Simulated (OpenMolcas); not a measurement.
# doublet [GeSiNH7]+: levels of theory compared

We compute a comparison of 5 runs (UBHLYP/def2-SVP, UPBE/def2-SVP, UPBE0/def2-SVP, UTPSS/def2-SVP, ROMP2/def2-SVP) of doublet [GeSiNH7]+. 

The calculation is run with OpenMolcas 26.06.

## (1) The molecule

The species is [GeSiNH7]+ (10 atoms), meant as a doublet with charge +1. SMILES of the parent species: `[SiH3][NH][GeH3]`. Geometry: relaxed at PBE0-D4/def2-TZVP. That shape belongs to the parent species and isn't relaxed for this state.

Bond lengths: Si1–N2 1.718 Å, N2–Ge3 1.839 Å, Si1–H4 1.486 Å, Si1–H5 1.489 Å, Si1–H6 1.492 Å, N2–H7 1.009 Å, Ge3–H8 1.534 Å, Ge3–H9 1.543 Å, Ge3–H10 1.538 Å. Some angles: Si1–N2–Ge3 127.5°, Si1–N2–H7 117.0°, Ge3–N2–H7 114.2°, N2–Si1–H4 107.3°, N2–Si1–H5 110.3°, N2–Si1–H6 114.2°, N2–Ge3–H8 106.7°, N2–Ge3–H9 111.7°, N2–Ge3–H10 108.4°, H4–Si1–H5 110.0°.

## (2) The energy at UBHLYP/def2-SVP (run 1)

File calc.input:

```
&GATEWAY
 BasLib
 $CurrDir
 Coord
 10
 angstrom
 Si      -1.146800       0.522200      -0.945600
 N        0.461400       0.319100      -0.375700
 Ge       1.020100      -0.675800       1.066200
 H       -1.923700      -0.668500      -0.512900
 H       -1.160200       0.627200      -2.430500
 H       -1.835500       1.735800      -0.416100
 H        1.159100       0.952900      -0.736500
 H       -0.018900      -1.787400       1.262400
 H        1.119900       0.180400       2.345600
 H        2.407800      -1.257200       0.745900
 Basis
 def2-SVP
 Group
 NoSym

&SEWARD
 GridInput
 Grid=UltraFine
 End of Grid

&SCF
 UHF
 Charge
 1
 Spin
 2
 KSDFT
 HYB_GGA_XC_BHANDHLYP
 Thresholds
 1e-10 1e-07 1e-07 1e-05
 PrOrbitals
 1 2
```

The basis set def2-SVP is read from a file made from the Basis Set Exchange's data (not shown).

Started as:

```console
$ export MOLCAS_MEM=1860
$ pymolcas calc.input > calc.log
```

What it wrote:

```text
--- Start Module: gateway ---
[...]
--- Stop Module: gateway /rc=_RC_ALL_IS_WELL_ ---
--- Start Module: seward ---
[...]
      Basis functions           99
--- Stop Module: seward /rc=_RC_ALL_IS_WELL_ ---
[...]
--- Start Module: scf ---
[...]
       Convergence after  21 Iterations
[...]
::    Total KS-DFT energy                           -2424.6786573426
[...]
      Total spin, S                                     0.5057984192
[...]
      Total electronic charge=   59.000000
      Total            charge=    1.000000
[...]
      Dipole Moment (debye):
      Origin of the operator (angstrom)=    0.4028   -0.2529    0.3852
                   X= -3.4710E-01               Y=  2.3334E+00               Z= -2.0781E+00           Total=  3.1439E+00
      Center of Charge (angstrom)
[...]
--- Stop Module: scf /rc=_RC_ALL_IS_WELL_ ---
[...]
```

Run time: 85 s. Hardware: 1 thread of Intel Xeon Platinum 8259CL at 2.50GHz (Skylake/Cascade Lake), shared host; peak memory 0.55 GiB.

## (3) A single-point energy at UPBE/def2-SVP (run 2)

File input.xyz:

```xyz
10

Si    -1.146800     0.522200    -0.945600
N      0.461400     0.319100    -0.375700
Ge     1.020100    -0.675800     1.066200
H     -1.923700    -0.668500    -0.512900
H     -1.160200     0.627200    -2.430500
H     -1.835500     1.735800    -0.416100
H      1.159100     0.952900    -0.736500
H     -0.018900    -1.787400     1.262400
H      1.119900     0.180400     2.345600
H      2.407800    -1.257200     0.745900
```

File run.input:

```
>>> EXPORT MOLCAS_PRINT=2

&GATEWAY
  BasLib = $CurrDir
  Coord = input.xyz
  Basis = def2-SVP
  Group = NoSym

&SEWARD
  GridInput
  Grid=UltraFine
  End of Grid

&SCF
  UHF
  Charge = 1
  Spin = 2
  KSDFT = PBE
  Thresholds = 1e-10 1e-07 1e-07 1e-05
  PrOrbitals = 1 1
```

The basis set def2-SVP is read from a file made from the Basis Set Exchange's data (not shown).

Started as:

```console
$ export MOLCAS_MEM=1860
$ pymolcas run.input > run.log
```

What it wrote:

```text
--- Start Module: gateway ---
[...]
--- Stop Module: gateway /rc=_RC_ALL_IS_WELL_ ---
--- Start Module: seward ---
[...]
      Basis functions           99
--- Stop Module: seward /rc=_RC_ALL_IS_WELL_ ---
[...]
--- Start Module: scf ---
[...]
       Convergence after  25 Iterations
[...]
::    Total KS-DFT energy                           -2424.1884250627
[...]
      Total spin, S                                     0.5020920657
[...]
      Total electronic charge=   59.000000
      Total            charge=    1.000000
[...]
      Dipole Moment (debye):
      Origin of the operator (angstrom)=    0.4028   -0.2529    0.3852
                   X= -7.5803E-01               Y=  2.2511E+00               Z= -1.8292E+00           Total=  2.9980E+00
      Center of Charge (angstrom)
[...]
--- Stop Module: scf /rc=_RC_ALL_IS_WELL_ ---
[...]
```

Run time: 99 s. Hardware: 1 thread of Intel Xeon Platinum 8259CL at 2.50GHz (Skylake/Cascade Lake), shared host; peak memory 0.55 GiB.

Runs 3 to 4 aren't shown in full; the table further down has their settings and results.

## (4) A single-point energy at ROMP2/def2-SVP (run 5)

File mol.inp:

```
* GeH7NSi ROMP2

&gateway
  baslib=$CurrDir
  coord
  10
  angstrom
  Si      -1.146800       0.522200      -0.945600
  N        0.461400       0.319100      -0.375700
  Ge       1.020100      -0.675800       1.066200
  H       -1.923700      -0.668500      -0.512900
  H       -1.160200       0.627200      -2.430500
  H       -1.835500       1.735800      -0.416100
  H        1.159100       0.952900      -0.736500
  H       -0.018900      -1.787400       1.262400
  H        1.119900       0.180400       2.345600
  H        2.407800      -1.257200       0.745900
  basis=def2-SVP
  group=NoSym

&seward

&scf
  uhf
  charge=1
  spin=2
  thresholds=1e-10 1e-07 1e-07 1e-05
  prorbitals=1

&rasscf
  fileorb=$Project.UnaOrb
  spin=2
  nactel=1 0 0
  inactive=29
  ras2=1
  outorbitals=Canonical
  orblisting=NoCore

&caspt2
  ipea=0.0
  frozen=15
```

The basis set def2-SVP is read from a file made from the Basis Set Exchange's data (not shown).

Started as:

```console
$ export MOLCAS_MEM=1860
$ pymolcas mol.inp > mol.log
```

What it wrote:

```text
--- Start Module: gateway ---
[...]
--- Stop Module: gateway /rc=_RC_ALL_IS_WELL_ ---
[...]
      Basis functions           99
[...]
       Convergence after  25 Iterations
[...]
::    Total SCF energy                              -2422.1400859749
[...]
      Total spin, S                                     0.5072076780
[...]
--- Start Module: rasscf ---
[...]
      Number of active orbitals                  1
[...]
      Spin quantum number                      0.5
[...]
      Active orbitals                            1
[...]
      Number of CSFs                             1
[...]
      Number of root(s) required                 1
[...]
      Convergence after  9 iterations
[...]
      printout of CI-coefficients larger than  0.05 for root  1
      energy=   -2422.134911
      conf/sym  1     Coeff  Weight
             1  u   1.00000 1.00000
      Natural orbitals and occupation numbers for root  1
      sym 1:   1.000000
      ************************************************************************************************************************
      *                                                    Final results                                                     *
[...]
::    RASSCF root number  1 Total energy:  -2422.13491059
[...]
      Total electronic charge=   59.000000
      Total            charge=    1.000000
[...]
      Dipole Moment (debye):
      Origin of the operator (angstrom)=    0.4028   -0.2529    0.3852
                   X=  3.9786E-02               Y=  2.3182E+00               Z= -2.2626E+00           Total=  3.2396E+00
      Center of Charge (angstrom)
[...]
--- Stop Module: rasscf /rc=_RC_ALL_IS_WELL_ ---
[...]
--- Start Module: caspt2 ---
[...]
 ###    WARNING: User changed nr of frozen orbitals.                         ###
 ###############################################################################
[...]
      E2 (Variational):          -0.4800637518
      Total energy:           -2422.6149743380
[...]
      Reference weight:           0.86743
[...]
::    CASPT2 Root  1     Total energy:  -2422.61497434
[...]
--- Stop Module: caspt2 /rc=_RC_ALL_IS_WELL_ ---
[...]
```

Run time: 30 s. Hardware: 1 thread of Intel Xeon Platinum 8259CL at 2.50GHz (Skylake/Cascade Lake), shared host; peak memory 0.55 GiB.

## (5) All runs side by side

```
run            level  integration grid  frozen core orbitals   energy (Eh)  HOMO energy (eV)  LUMO energy (eV)   ⟨S²⟩  wall time
  1  UBHLYP/def2-SVP         UltraFine                     –  -2424.678657            -15.79            -10.02  0.762       85 s
  2    UPBE/def2-SVP         UltraFine                     –  -2424.188425            -13.03            -11.94  0.754       99 s
  3   UPBE0/def2-SVP         UltraFine                     –  -2424.278625            -14.56            -11.17  0.759       98 s
  4   UTPSS/def2-SVP         UltraFine                     –  -2424.761336            -13.39            -11.94  0.756    2.6 min
  5   ROMP2/def2-SVP                 –                    15  -2422.614974                 –                 –      –       30 s
```

## (6) Summary of results

```
           quantity           value
run 5: total energy  -2422.61497 Eh
```

What this shows: Totals of different functionals can't be ranked against each other. All runs together took 7.8 min, the longest 2.6 min.
